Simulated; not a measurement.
## CH₇AlN₂O, SMILES C[O][Al]([NH2])[NH2]: vertical energies of changing the electron count, step by step

With the Python package of the program (0.2.0).

Typed at the interpreter:
```pycon
>>> import dft as az
>>> def energy_of(molecule, charge=0, unpaired=0):
...     calc = (
...         molecule.calculation()
...         .basis(gaussian="def2-SVPD")
...         .correlation("mp2")
...     )
...     if charge:
...         calc = calc.charge(charge)
...     if unpaired:
...         calc = calc.spin("collinear", total=unpaired)
...     report = calc.run(threads=1).report
...     if report["published_state_doubts"]:
...         print("  doubts:", report["published_state_doubts"])
...     return report["free_energy_ev"]
...
>>> mol = (
...     az.Crystal.molecule()
...     .atom("C", (-1.4076, 0.4275, 1.1552))
...     .atom("O", (-1.4854, 0.1938, -0.2337))
...     .atom("Al", (0.1981, -0.2101, -0.8284))
...     .atom("N", (1.464, 1.1908, -1.4245))
...     .atom("N", (0.8505, -2.0256, -0.7875))
...     .atom("H", (-1.119, -0.398, 1.7251))
...     .atom("H", (-0.7922, 1.3599, 1.3698))
...     .atom("H", (-2.4486, 0.7312, 1.4666))
...     .atom("H", (2.2041, 1.2218, -0.7202))
...     .atom("H", (0.8731, 2.0796, -1.2761))
...     .atom("H", (1.6399, -2.0453, -0.0797))
...     .atom("H", (0.1002, -2.5806, -0.3328))
... )
>>> # delta-SCF style differences, no relaxation
>>> parent = energy_of(mol, 0, 0)

>>> cation = energy_of(mol, 1, 1)
>>> print(f"E(N)   = {parent:.5f} eV")
E(N)   = -12741.51831 eV
>>> print(f"E(N-1) = {cation:.5f} eV  (1 unpaired)")
E(N-1) = -12731.44854 eV  (1 unpaired)
>>> print(f"vertical ionisation energy {cation - parent:.3f} eV")
vertical ionisation energy 10.070 eV
>>> anion = energy_of(mol, -1, 1)
>>> print(f"E(N+1) = {anion:.5f} eV  (1 unpaired)")
E(N+1) = -12741.06065 eV  (1 unpaired)
>>> print(f"vertical electron affinity {parent - anion:.3f} eV" + ("" if anion < parent else " (unbound in this basis)"))
vertical electron affinity -0.458 eV (unbound in this basis)
>>> print(f"fundamental gap IP - EA = {cation + anion - 2 * parent:.3f} eV")
fundamental gap IP - EA = 10.527 eV
```

At this unrelaxed geometry removing an electron costs 10.07 eV and an added one is unbound in this basis (by 0.46 eV).

Notes:
- Total energies depend on the basis set; only differences at equal settings carry meaning.
- The geometry is a force-field or estimated start, not a minimum of this method, and the basis set is short of its limit. All parts are taken at fixed geometry, without zero-point energy. At an unrelaxed start these energies can be a whole eV from those at the minimum, and a small affinity can change sign.
- A negative electron affinity means that the anion is unbound here; its size hangs on the basis and tends to about zero as the basis grows, and so does its part in any gap built on it.
- Hardware and time: 38 s on 1 thread of Intel(R) Xeon(R) 6975P-C (Granite Rapids), on a shared host, peak memory 0.57 GiB.

(Lines on the test bed's own set-up are left out of the output.)
